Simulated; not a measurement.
# CdInC2N2: from a guess to a relaxed structure, part 3 of 3

The task: take a trial cell of CdInC2N2 to zero force and stress.

DFT PBE, scalar-relativistic, plane waves, PAW. The steps go on from the part before.

### Step 6. Full relaxation

The end of the coarse run is made exact in the group found at a tolerance of 0.06 Å and reduced to its primitive cell.

input.yaml

```yaml
crystal:
  lattice:
    - [1.6445297698, -2.8494151819, 0.0]
    - [1.6445297698, 2.8494151819, 0.0]
    - [-0.3329872158, 0.0, 11.6314434513]
  atoms:
    - { symbol: Cd, position: [0.0, 0.0, 0.5] }
    - { symbol: In, position: [0.0, 0.0, 0.0] }
    - { symbol: C, position: [0.0100670824, 0.0100670824, 0.1979277179] }
    - { symbol: C, position: [0.9899329176, 0.9899329176, 0.8020722821] }
    - { symbol: "N", position: [0.0018012837, 0.0018012837, 0.2978886939] }
    - { symbol: "N", position: [0.9981987163, 0.9981987163, 0.7021113061] }
basis:
  ecutwfc: 420
kpoints:
  mp_grid: { grid: [14, 14, 4] }
hamiltonian:
  xc: pbe
scf:
  occupations: { method: gaussian, width: 0.1 }
output:
  forces: true
  stress: true
  eigenvalues: true
  write_density: true
  write_potential: true
  elf: true
  volumetric_format: npy
relax:
  adjacent_minimum: "off"
  f_tol: 0.01
  max_steps: 80
  cell: { stress_tol: 0.05 }
```

The run is started by

```console
> dft run input.yaml --threads 1 --pin off --max-ram 2560MiB --backend cpu --events-out ev --progress --plain --runs-dir out
```

Output:

```text
Warning: RAYON_NUM_THREADS=1 ignored (pool sized by the plan → 1); use --threads N
Engine: dft, x86_64-unknown-linux-gnu
Pseudopotentials: kind: paw
Pseudopotential: Cd, paw, valence charge 20, recommended cutoff 420 eV (normal), Cd.paw
Pseudopotential: In, paw, valence charge 13, recommended cutoff 420 eV (normal), In.paw
Pseudopotential: C, paw, valence charge 4, recommended cutoff 420 eV (normal), C.paw
Pseudopotential: N, paw, valence charge 5, recommended cutoff 420 eV (normal), N.paw
Functional definition: PBE
  parameter kappa = 0.804
  parameter beta = 0.06672455060314922
  exchange = pbe_x(kappa = kappa, mu = beta*pi^2/3)
  correlation = pbe_c(beta = beta)
Crystal: 6 atoms, lattice volume = 109.009 Å³
Basis set: ecut = 420 eV, 2175 PW (Γ), exchange–correlation on 48×48×160 points (8 copies of the dense FFT grid, shifted against one another)
Bands: 32, of which v1, the nominal top of the filled ones, is band 26 counted from 1 (25 counted from 0)
Symmetry: 4 space group operations
Space group: C2/m (ITA 12), of the structure as read, at distance tolerance 4.8e-5 Å
k-points: 219 of 784
Non-local potential: Cd, projectors of the file, l = 0: 3, l = 1: 2, l = 2: 2, l = 3: 1
Non-local potential: In, projectors of the file, l = 0: 2, l = 1: 2, l = 2: 2, l = 3: 2
Non-local potential: C, projectors of the file, l = 0: 2, l = 1: 2, l = 2: 1
Non-local potential: N, projectors of the file, l = 0: 2, l = 1: 2, l = 2: 1
PAW form: soft (Blöchl's): semilocal exchange-correlation on the pseudo side does not see the compensation charge
PAW one-centre angular grid: Cd, 590 points (default); XC on 64 Gauss nodes
PAW one-centre angular grid: In, 590 points (default); XC on 64 Gauss nodes
PAW one-centre angular grid: C, 110 points (default); XC on 64 Gauss nodes
PAW one-centre angular grid: N, 110 points (default); XC on 64 Gauss nodes
Initial density: superposition of atomic densities (neutral atoms: chi_scale 0, normalization atom), corrected by the library's trained network
Initial wavefunctions: pseudopotential atomic-orbital guess
Functional: x = pbe(κ = 0.804, μ = 0.2195149727645171), c = pbe(β = 0.06672455060314922)
SCF iter   1: F=—  HF=-15118.358372 eV  |F-HF|=—  |Δ(HF+E_count)|=         —  Δρ=1.21e-2  dr2=1.06e0  ethr=1.77e-3  ⟨swp⟩=6.5  Hψ=32105  notcnv=0
preconditioner: auto → LDOS  [metal: Δε(μ)=0.006 eV  Ē_g=12.621 eV  σ=0.100 eV  W_gap=0.03  n_scr=26 (ndim 8)  ℏωp=23.3 eV  f_vac=0.027  D(μ)=1.97/eV (n_scr^D=6)  β→1.0]
SCF iter   2: F=—  HF=-15118.266135 eV  |F-HF|=—  |Δ(HF+E_count)|=   9.22e-2  Δρ=1.03e-2  dr2=1.50e-1  ethr=1.77e-3  ⟨swp⟩=2.0  Hψ=9758  notcnv=0  defer=332
SCF iter   3: F=—  HF=-15118.248893 eV  |F-HF|=—  |Δ(HF+E_count)|=   1.72e-2  Δρ=7.60e-3  dr2=1.25e-1  ethr=2.94e-4  ⟨swp⟩=2.0  Hψ=12476  notcnv=0  defer=332
SCF iter   4: F=—  HF=-15118.234274 eV  |F-HF|=—  |Δ(HF+E_count)|=   1.46e-2  Δρ=6.31e-4  dr2=8.60e-4  ethr=2.45e-4  ⟨swp⟩=1.9  Hψ=7321  notcnv=0  defer=332
SCF iter   5: F=—  HF=-15118.234228 eV  |F-HF|=—  |Δ(HF+E_count)|=   4.56e-5  Δρ=3.55e-4  dr2=1.03e-4  ethr=1.69e-6  ⟨swp⟩=2.0  Hψ=11949  notcnv=0  defer=331
SCF iter   6: F=—  HF=-15118.234210 eV  |F-HF|=—  |Δ(HF+E_count)|=   1.79e-5  Δρ=1.36e-4  dr2=2.19e-5  ethr=2.02e-7  ⟨swp⟩=2.0  Hψ=12033  notcnv=0  defer=331
SCF iter   7: F=—  HF=-15118.234121 eV  |F-HF|=—  |Δ(HF+E_count)|=   8.98e-5  Δρ=4.75e-5  dr2=3.85e-6  ethr=4.30e-8  ⟨swp⟩=2.1  Hψ=12089  notcnv=0  defer=331
SCF iter   8: F=—  HF=-15118.234120 eV  |F-HF|=—  |Δ(HF+E_count)|=   5.39e-7  Δρ=2.36e-5  dr2=8.38e-7  ethr=7.56e-9  ⟨swp⟩=2.0  Hψ=7871  notcnv=0  defer=331
SCF iter   9: F=—  HF=-15118.234120 eV  |F-HF|=—  |Δ(HF+E_count)|=   8.73e-8  Δρ=1.07e-5  dr2=1.26e-7  ethr=1.64e-9  ⟨swp⟩=2.0  Hψ=8462  notcnv=0  defer=331
SCF iter  10: F=-15118.234120 eV  HF=-15118.234120 eV  |F-HF|=2.18e-10  |Δ(HF+E_count)|=   2.32e-8  Δρ=1.93e-6  dr2=4.61e-9  ethr=1.96e-10  ⟨swp⟩=13.3  Hψ=45403  notcnv=0
SCF 1 converged in 10 iterations: F = -15118.234120 eV  dr2 = 4.61e-9
relax step   1: F+E_penalty+E_count = -15118.23411991 eV  Δ(F+E_penalty+E_count) = +0.000e0 eV  max|allowed force component| = 1.222e-1 eV/Å  Δτ_max = 0.0000 Å  P = -0.099 GPa  Ω = 109.009 Å³  (10 SCF iters, dr2 threshold 1.00e-7 eV, accepted)
Crystal: 6 atoms, lattice volume = 108.737 Å³
Basis set: ecut = 420 eV, 2161 PW (Γ), exchange–correlation on 48×48×160 points (8 copies of the dense FFT grid, shifted against one another)
Initial density: handed on by an earlier stage of this run
Initial wavefunctions: those handed on with the density
iter 1 solved again at ethr=4.55e-6 eV; its pass at ethr=3.10e-3 eV (dr2=2.32e-3 eV) is discarded
SCF iter   1: F=—  HF=-15118.236386 eV  |F-HF|=—  |Δ(HF+E_count)|=         —  Δρ=1.07e-3  dr2=2.16e-3  ethr=4.55e-6  ⟨swp⟩=2.0  Hψ=35133  notcnv=0
preconditioner: auto → LDOS  [metal: Δε(μ)=0.001 eV  Ē_g=12.656 eV  σ=0.100 eV  W_gap=0.01  n_scr=26 (ndim 8)  ℏωp=23.4 eV  f_vac=0.020  D(μ)=1.97/eV (n_scr^D=6)  β→1.0]
SCF iter   2: F=—  HF=-15118.236209 eV  |F-HF|=—  |Δ(HF+E_count)|=   1.77e-4  Δρ=3.15e-4  dr2=2.21e-4  ethr=4.24e-6  ⟨swp⟩=1.1  Hψ=7037  notcnv=0
SCF iter   3: F=—  HF=-15118.236114 eV  |F-HF|=—  |Δ(HF+E_count)|=   9.45e-5  Δρ=3.54e-4  dr2=1.27e-4  ethr=4.34e-7  ⟨swp⟩=2.0  Hψ=11656  notcnv=0
SCF iter   4: F=—  HF=-15118.236089 eV  |F-HF|=—  |Δ(HF+E_count)|=   2.52e-5  Δρ=3.79e-5  dr2=7.81e-6  ethr=2.50e-7  ⟨swp⟩=2.0  Hψ=11500  notcnv=0
SCF iter   5: F=-15118.236089 eV  HF=-15118.236089 eV  |F-HF|=2.14e-7  |Δ(HF+E_count)|=   4.82e-7  Δρ=1.19e-5  dr2=3.02e-7  ethr=1.18e-9  ⟨swp⟩=8.5  Hψ=47584  notcnv=0
SCF 2 converged in 5 iterations: F = -15118.236089 eV  dr2 = 3.02e-7
relax step   2: F+E_penalty+E_count = -15118.23608856 eV  Δ(F+E_penalty+E_count) = -1.969e-3 eV  max|allowed force component| = 1.908e-2 eV/Å  Δτ_max = 0.0042 Å  P = -0.013 GPa  Ω = 108.737 Å³  energy of the carried Pulay correction = +4.873e-4 eV  (5 SCF iters, dr2 threshold 6.00e-7 eV, accepted)
Crystal: 6 atoms, lattice volume = 108.799 Å³
Basis set: ecut = 420 eV, 2169 PW (Γ), exchange–correlation on 48×48×160 points (8 copies of the dense FFT grid, shifted against one another)
iter 1 solved again at ethr=5.14e-6 eV; its pass at ethr=3.10e-3 eV (dr2=2.62e-3 eV) is discarded
SCF iter   1: F=—  HF=-15118.237177 eV  |F-HF|=—  |Δ(HF+E_count)|=         —  Δρ=2.13e-3  dr2=2.63e-3  ethr=5.14e-6  ⟨swp⟩=2.0  Hψ=34888  notcnv=0
preconditioner: auto → LDOS  [metal: Δε(μ)=0.009 eV  Ē_g=12.655 eV  σ=0.100 eV  W_gap=0.05  n_scr=26 (ndim 8)  ℏωp=23.3 eV  f_vac=0.021  D(μ)=1.98/eV (n_scr^D=6)  β→1.0]
SCF iter   2: F=—  HF=-15118.236804 eV  |F-HF|=—  |Δ(HF+E_count)|=   3.72e-4  Δρ=7.69e-4  dr2=6.02e-4  ethr=5.14e-6  ⟨swp⟩=2.0  Hψ=11689  notcnv=0
SCF iter   3: F=—  HF=-15118.236583 eV  |F-HF|=—  |Δ(HF+E_count)|=   2.21e-4  Δρ=1.25e-4  dr2=2.42e-5  ethr=1.18e-6  ⟨swp⟩=2.0  Hψ=11647  notcnv=0
SCF iter   4: F=—  HF=-15118.236491 eV  |F-HF|=—  |Δ(HF+E_count)|=   9.26e-5  Δρ=3.51e-5  dr2=5.78e-6  ethr=4.75e-8  ⟨swp⟩=2.0  Hψ=9741  notcnv=0
SCF iter   5: F=—  HF=-15118.236490 eV  |F-HF|=—  |Δ(HF+E_count)|=   3.34e-7  Δρ=2.00e-5  dr2=6.26e-7  ethr=1.13e-8  ⟨swp⟩=2.0  Hψ=8974  notcnv=0
SCF iter   6: F=—  HF=-15118.236490 eV  |F-HF|=—  |Δ(HF+E_count)|=   9.71e-8  Δρ=6.04e-6  dr2=1.29e-7  ethr=1.23e-9  ⟨swp⟩=2.0  Hψ=11662  notcnv=0
SCF iter   7: F=-15118.236490 eV  HF=-15118.236490 eV  |F-HF|=4.41e-9  |Δ(HF+E_count)|=   1.12e-8  Δρ=1.63e-6  dr2=6.93e-9  ethr=5.58e-11  ⟨swp⟩=8.1  Hψ=39298  notcnv=0
SCF 3 converged in 7 iterations: F = -15118.236490 eV  dr2 = 6.93e-9
relax step   3: F+E_penalty+E_count = -15118.23649016 eV  Δ(F+E_penalty+E_count) = -4.016e-4 eV  max|allowed force component| = 2.912e-2 eV/Å  Δτ_max = 0.0135 Å  P = -0.014 GPa  Ω = 108.799 Å³  energy of the carried Pulay correction = +3.752e-4 eV  (7 SCF iters, dr2 threshold 2.84e-8 eV, accepted)
[... 11 lines left out ...]
relax step   4: F+E_penalty+E_count = -15118.23676317 eV  Δ(F+E_penalty+E_count) = -2.730e-4 eV  max|allowed force component| = 2.152e-2 eV/Å  Δτ_max = 0.0085 Å  P = +0.025 GPa  Ω = 108.772 Å³  energy of the carried Pulay correction = +4.248e-4 eV  (6 SCF iters, dr2 threshold 5.30e-8 eV, accepted)
[... 10 lines left out ...]
relax step   5: F+E_penalty+E_count = -15118.23681518 eV  Δ(F+E_penalty+E_count) = -5.202e-5 eV  max|allowed force component| = 6.307e-2 eV/Å  Δτ_max = 0.0012 Å  P = -0.066 GPa  Ω = 108.730 Å³  energy of the carried Pulay correction = +4.991e-4 eV  (6 SCF iters, dr2 threshold 2.90e-8 eV, rejected (line search))
[... 12 lines left out ...]
relax step   6: F+E_penalty+E_count = -15118.23679596 eV  Δ(F+E_penalty+E_count) = -3.279e-5 eV  max|allowed force component| = 8.328e-4 eV/Å  Δτ_max = 0.0006 Å  P = -0.002 GPa  Ω = 108.760 Å³  energy of the carried Pulay correction = +4.457e-4 eV  (8 SCF iters, accepted)
[... 9 lines left out ...]
relax step   7: F+E_penalty+E_count = -15118.23662088 eV  Δ(F+E_penalty+E_count) = +1.751e-4 eV  max|allowed force component| = 5.334e-4 eV/Å  Δτ_max = 0.0000 Å  P = -0.005 GPa  Ω = 108.760 Å³  stress off target by 5.25e-2 GPa  SCF on the basis re-selected at this cell (its energy is not comparable with the rows above)  (6 SCF iters)
[... 10 lines left out ...]
relax step   8: F+E_penalty+E_count = -15118.23663712 eV  Δ(F+E_penalty+E_count) = -1.624e-5 eV  max|allowed force component| = 9.622e-3 eV/Å  Δτ_max = 0.0058 Å  P = -0.017 GPa  Ω = 108.793 Å³  energy of the carried Pulay correction = -6.398e-5 eV  (5 SCF iters, dr2 threshold 6.89e-9 eV, accepted)
iter 1 solved again at ethr=1.50e-7 eV; its pass at ethr=3.10e-3 eV (dr2=7.65e-5 eV) is discarded
SCF iter   1: F=—  HF=-15118.236802 eV  |F-HF|=—  |Δ(HF+E_count)|=         —  Δρ=1.61e-5  dr2=3.30e-8  ethr=1.50e-7  ⟨swp⟩=3.2  Hψ=49576  notcnv=0
eigensolver tolerance schedule: the retry pair's looser diagonalisation over-reported the residual by 2318.12 of it (diagonalisation noise at 0.13 of the residual, at the tolerance the schedule requests for it); recorded, not acted on — ethr = c·dr2/N_el stays at c = 1.0e-1
preconditioner: auto → LDOS  [metal: Δε(μ)=0.006 eV  Ē_g=12.656 eV  σ=0.100 eV  W_gap=0.04  n_scr=26 (ndim 8)  ℏωp=23.3 eV  f_vac=0.020  D(μ)=1.99/eV (n_scr^D=6)  β→1.0]
SCF iter   2: F=—  HF=-15118.236719 eV  |F-HF|=—  |Δ(HF+E_count)|=   8.31e-5  Δρ=5.17e-6  dr2=1.03e-8  ethr=6.47e-11  ⟨swp⟩=3.0  Hψ=15714  notcnv=0
SCF iter   3: F=—  HF=-15118.236719 eV  |F-HF|=—  |Δ(HF+E_count)|=   1.00e-8  Δρ=1.83e-6  dr2=1.51e-9  ethr=2.02e-11  ⟨swp⟩=2.0  Hψ=11764  notcnv=0
SCF iter   4: F=—  HF=-15118.236719 eV  |F-HF|=—  |Δ(HF+E_count)|=   1.46e-9  Δρ=9.37e-7  dr2=8.94e-10  ethr=2.96e-12  ⟨swp⟩=2.0  Hψ=12349  notcnv=0
SCF iter   5: F=-15118.236719 eV  HF=-15118.236719 eV  |F-HF|=0.00e0  |Δ(HF+E_count)|=  1.20e-10  Δρ=6.91e-8  dr2=4.15e-12  ethr=1.00e-12  ⟨swp⟩=5.4  Hψ=35182  notcnv=0
SCF 9 converged in 5 iterations: F = -15118.236719 eV  dr2 = 4.15e-12
relax step   9: F+E_penalty+E_count = -15118.23671895 eV  Δ(F+E_penalty+E_count) = -8.183e-5 eV  max|allowed force component| = 9.607e-3 eV/Å  Δτ_max = 0.0000 Å  P = -0.016 GPa  Ω = 108.793 Å³  stress off target by 3.37e-2 GPa  SCF on the basis re-selected at this cell (its energy is not comparable with the rows above)  (5 SCF iters)
basis re-selected at this cell: Δ(F+E_penalty+E_count) = -8.183e-5 eV, ΔP = +0.001 GPa vs the last step (what re-selecting the basis moved, of the pressure what is left beyond the Pulay correction that the steps carried, after the strain that the cell walked since its last selection, with what the two solves' SCF thresholds leave and, on support functions, any second-order correction that the steps lacked; it is no measure of the basis error at this ecutwfc). This SCF's stress stands 3.37e-2 GPa from its target on what of the cell is left free (relax.cell.stress_tol is 5.00e-2 GPa) and its largest allowed force component is 9.61e-3 eV/Å (relax.f_tol is 1.00e-2 eV/Å): within both
SCF converged after 5 iterations
Free energy (F): -15118.236719 eV
Harris-Foulkes:  -15118.236719 eV  (|F-HF|=0.00e0)
Internal energy: -15118.226747 eV  (E = F + TS)
E sigma→0 (E₀):  -15118.231733 eV
Entropy (-TS):   -0.009971 eV (-1.662 meV/atom)
Fermi energy:    5.497598 eV
--- Per-component energies (eV) ---
  E_band       = -670.545311
  E_kinetic    = 1172.731108
  E_local      = -6644.786049  (includes V_loc(G=0)·N_el)
  E_nonlocal   = 553.241362
  E_hartree    = 2863.192785
  E_xc         = -598.988926
  E_vxc        = -579.821423  (∫ρ·V_xc dr)
  E_paw        = -8693.168575  (= ΣΔE_a)
  E_vpaw       = -898.295991  (= ΣTr[D̂ρ^β])
  E_aug_tail   = 0.000245  (compensation charges beyond the density's cutoff)
  E_ewald      = -3770.448696
  E_smearing   = -0.009971  (= −TS)
  E_closure    = -0.000000  (closes the sum)
  Σ components = -15118.236719   (vs F -15118.236719, Δ=0.00e0)
--- Forces (eV/Å), atoms counted from 1 ---
  atom   1  Cd     0.00000000     0.00000000     0.00000000
  atom   2  In     0.00000000     0.00000000     0.00000000
  atom   3  C     -0.00095281     0.00000000     0.00960733
  atom   4  C      0.00095281    -0.00000000    -0.00960733
  atom   5  N     -0.00044187    -0.00000000    -0.00930260
  atom   6  N      0.00044187     0.00000000     0.00930260
  max |Σ_I F_I| component: 1.73e-18 eV/Å
--- Stress (GPa, compression-positive) ---
       -0.006757       0.000000       0.005211
        0.000000      -0.008338       0.000000
        0.005211       0.000000      -0.032705
  P = ⅓ Tr σ = -0.0159 GPa (-0.159 kbar)
--- Band table (eV; the first three rows and the last of 219) ---
  k-point 0: bands = ["-96.7949", "-57.9203", "-57.9203", "-57.7290", "-11.9584", "-11.9316", "-8.7897", "-8.6740", "-8.6739", "-8.4107", "-8.4107", "-3.5246", "-2.9312", "-2.9310", "-2.8544", "-2.4551", "-2.4551", "-1.6060", "-1.3806", "0.7160", "3.1137", "3.1138", "3.1735", "3.1737", "3.4491", "5.1605", "10.7915", "11.3391", "11.3393", "11.7462", "11.7463", "11.9425"]
  k-point 1: bands = ["-96.7949", "-57.9203", "-57.9203", "-57.7290", "-11.9548", "-11.9353", "-8.7894", "-8.6740", "-8.6739", "-8.4107", "-8.4106", "-3.4782", "-2.9375", "-2.9312", "-2.9310", "-2.4551", "-2.4551", "-1.8188", "-0.9456", "0.4138", "3.1212", "3.1213", "3.1658", "3.1659", "3.7595", "4.9387", "10.9388", "11.3790", "11.3793", "11.7001", "11.7003", "11.8154"]
  k-point 2: bands = ["-96.7949", "-57.9203", "-57.9203", "-57.7290", "-11.9488", "-11.9414", "-8.7892", "-8.6740", "-8.6739", "-8.4107", "-8.4107", "-3.4143", "-3.0379", "-2.9312", "-2.9310", "-2.4551", "-2.4551", "-1.9033", "-0.4293", "-0.0820", "3.1336", "3.1337", "3.1530", "3.1532", "4.3834", "4.3872", "11.1528", "11.4355", "11.4356", "11.6201", "11.6374", "11.6376"]
  k-point 218: bands = ["-96.7942", "-57.9337", "-57.9239", "-57.7277", "-11.6238", "-11.6169", "-8.8283", "-8.5969", "-8.5399", "-8.4520", "-8.3576", "-3.2875", "-3.0521", "-2.8447", "-2.5346", "-2.3874", "-0.8643", "-0.1815", "1.0414", "1.0490", "1.0564", "1.8041", "2.7256", "2.7471", "4.2668", "5.7244", "7.1369", "7.8567", "9.0115", "9.6454", "10.3818", "10.9232"]
--- Relaxed structure (7 steps of the walk, 6 accepted, 2 SCFs on fresh bases) ---
  F+E_penalty+E_count = -15118.23671895 eV   max|allowed force component| = 9.607e-3 eV/Å   (the final SCF, on the basis selected at the relaxed cell)
  cell:  # Å, volume = 108.7927 Å³
    - [1.6451772264613547, -2.8499570254284974, 0.02251536258904922]
    - [1.6451772264613547, 2.8499570254284974, 0.02251536258904922]
    - [-0.1738714753893846, -7.148886695496679e-18, 11.599247727842046]
  atoms:
    - { symbol: Cd, position: [0.0, 0.0, 0.4999999999999999] }
    - { symbol: In, position: [-1.4017520023687857e-19, -1.4017520023687857e-19, -7.767753109813774e-22] }
    - { symbol: C, position: [0.0008255263548830796, 0.0008255263548830796, 0.19802666228766813] }
    - { symbol: C, position: [0.9991744736451167, 0.9991744736451167, 0.8019733377123319] }
    - { symbol: N, position: [0.000781482796488155, 0.000781482796488155, 0.29846468527593534] }
    - { symbol: N, position: [0.9992185172035117, 0.9992185172035117, 0.7015353147240643] }
```

It took 1.9 min on 1 thread of AMD EPYC 9R45 (Zen 5), shared host; peak memory 0.89 GiB.

The steps of the relaxation:

```csv
step,E - E(step 1) (eV/cell),largest force component (eV/Å),pressure (GPa),volume (Å³)
1,0.0000,0.1222,-0.10,109.01
2,-0.0020,0.0191,-0.01,108.74
3,-0.0024,0.0291,-0.01,108.80
4,-0.0026,0.0215,0.02,108.77
5,-0.0027,0.0631,-0.07,108.73
6,-0.0027,0.0008,0.00,108.76
7,-0.0025,0.0005,0.00,108.76
8,-0.0025,0.0096,-0.02,108.79
9,-0.0026,0.0096,-0.02,108.79
```

Step 1 is the start. Steps 7, 9 each repeat the geometry before them on a plane-wave basis chosen anew, so the energy can jump there without any move. Step 5 was tried and not accepted.

Lengths and angles in the start's conventional setting:

|  | before | after | change |
| --- | --- | --- | --- |
| a (Å) | 3.289 | 3.291 | 0.0 % |
| b (Å) | 5.699 | 5.700 | 0.0 % |
| c (Å) | 11.636 | 11.601 | -0.3 % |
| β (°) | 91.64 | 90.07 | -1.7 % |
| volume (Å³/atom) | 18.17 | 18.13 | -0.2 % |
| shortest distance (Å) | 1.164 | 1.165 | +0.1 % |
| space group (0.01 Å) | C2/m | C2/m | same |

Forces and stress were held to the start's 4 operations: a distortion of lower symmetry was not tested.

The maps below are laid out on this run's own conventional cell (a, b, c = 3.291, 5.700, 11.601 Å).

Density in a lattice plane of the grid's cell (edges 3.29 and 11.60 Å, at 0.000 of the third edge), which holds Cd and In and C and N.

Ten even steps from '0' (0.03 e/Å³) to '9' (25.53 e/Å³):
```
100000
000000
000000
000000
100000
100000
000000
000000
200000
930003
200000
000000
000000
100000
100000
000000
000000
000000
100000
510001
```
Columns run along the first of these edges and rows up along the second, over one cell in 6 and 20 even steps from the bottom left corner. Atoms in the plane (fractional): Cd at (0.00, 0.50), In at (0.00, 0.00), C at (0.00, 0.20), C at (1.00, 0.80), N at (0.00, 0.30), N at (1.00, 0.70).

ELF in the same plane.

Ten even steps from '0' (0.00) to '9' (0.95):
```
122322
321012
994049
065056
984048
075057
993039
110001
531113
952225
531113
110001
993039
075057
984048
065056
994049
321012
122322
012421
```
Columns run along the first of these edges and rows up along the second, over one cell in 6 and 20 even steps from the bottom left corner. Atoms in the plane (fractional): Cd at (0.00, 0.50), In at (0.00, 0.00), C at (0.00, 0.20), C at (1.00, 0.80), N at (0.00, 0.30), N at (1.00, 0.70).

Both are smooth fields of the valence electrons: close to the nuclei they are not physical.

Maxima of ELF outside the ion cores: 0.95 beside C, off the lines to its neighbours, 0.6 Å from C; 0.92 in the shell around N, 0.6 Å from N; 0.87 on the N–C line, 0.6 Å from N.

### Step 7. Outcome

The summary covers parts 1 to 3. Changes of volume or cell count from the first structure of part 1.

```
                                                              quantity                                                                        value
                                symmetry at the end (tolerance 0.05 Å)                                                 space group P6/mmm (No. 191)
                                                     conventional cell  a = 3.291 Å, b = 3.291 Å, c = 11.601 Å, α = 90.00°, β = 90.00°, γ = 120.00°
                                                                volume                                                                18.13 Å³/atom
energy over the elements (uncorrected; H, N, O, F and Cl as molecules)                                                                +0.66 eV/atom
                                                       gap on the mesh                                                                 none (metal)
```

What this shows: The symmetry goes from space group P-1 (No. 2) to space group P6/mmm (No. 191) (read at 0.05 Å; 0.001 Å gives C2/m (No. 12)), and the volume per atom shrinks by 9.8 % from the first guess. With a positive formation energy it can't be a ground state. No finished test with a distortion of lower symmetry is shown, so the end may be a saddle point. A spin-polarised run here lost its starting moments, which speaks against magnetism, though one start doesn't rule it out. Other magnetic orders were not searched.
